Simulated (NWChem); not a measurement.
Molecule: trans-dichloroethylene (C$_{2}$H$_{2}$Cl$_{2}$); SMILES C(/Cl)=C\Cl

```xyz
6

Cl     0.0420    -2.1475     0.0000
C     -0.4433    -0.4975     0.0000
C      0.4433     0.4975     0.0000
Cl    -0.0420     2.1475     0.0000
H     -1.5229    -0.3328     0.0000
H      1.5229     0.3328     0.0000
```
Atoms are numbered in this order, from 1.

Program: NWChem. Pople sets run with spherical d functions. Geometry: optimised at PBE0/def2-SVP. Ions are spin-unrestricted doublets at the neutral geometry; other ion states weren't tried. Functional: LC-ωPBE (HJS hole) with 6-31G*; rows give the range parameter ω in 1/bohr.

| range parameter (1/bohr) | vertical ionisation energy, ΔSCF (eV) | −ε(HOMO) (eV) | ΔSCF minus −ε(HOMO) (eV) |
|---|---|---|---|
| 0.05 | 9.25 | 6.78 | 2.47 |
| 0.10 | 9.30 | 7.49 | 1.81 |
| 0.20 | 9.48 | 8.63 | 0.85 |
| 0.25 | (withheld) | (withheld) | (withheld) |
| 0.40 | 9.87 | 9.99 | -0.12 |

Problem. What belongs in the gaps?

Solution. 
- 0.25, vertical ionisation energy, ΔSCF (eV): 9.58
- 0.25, −ε(HOMO) (eV): 9.07
- 0.25, ΔSCF minus −ε(HOMO) (eV): 0.51
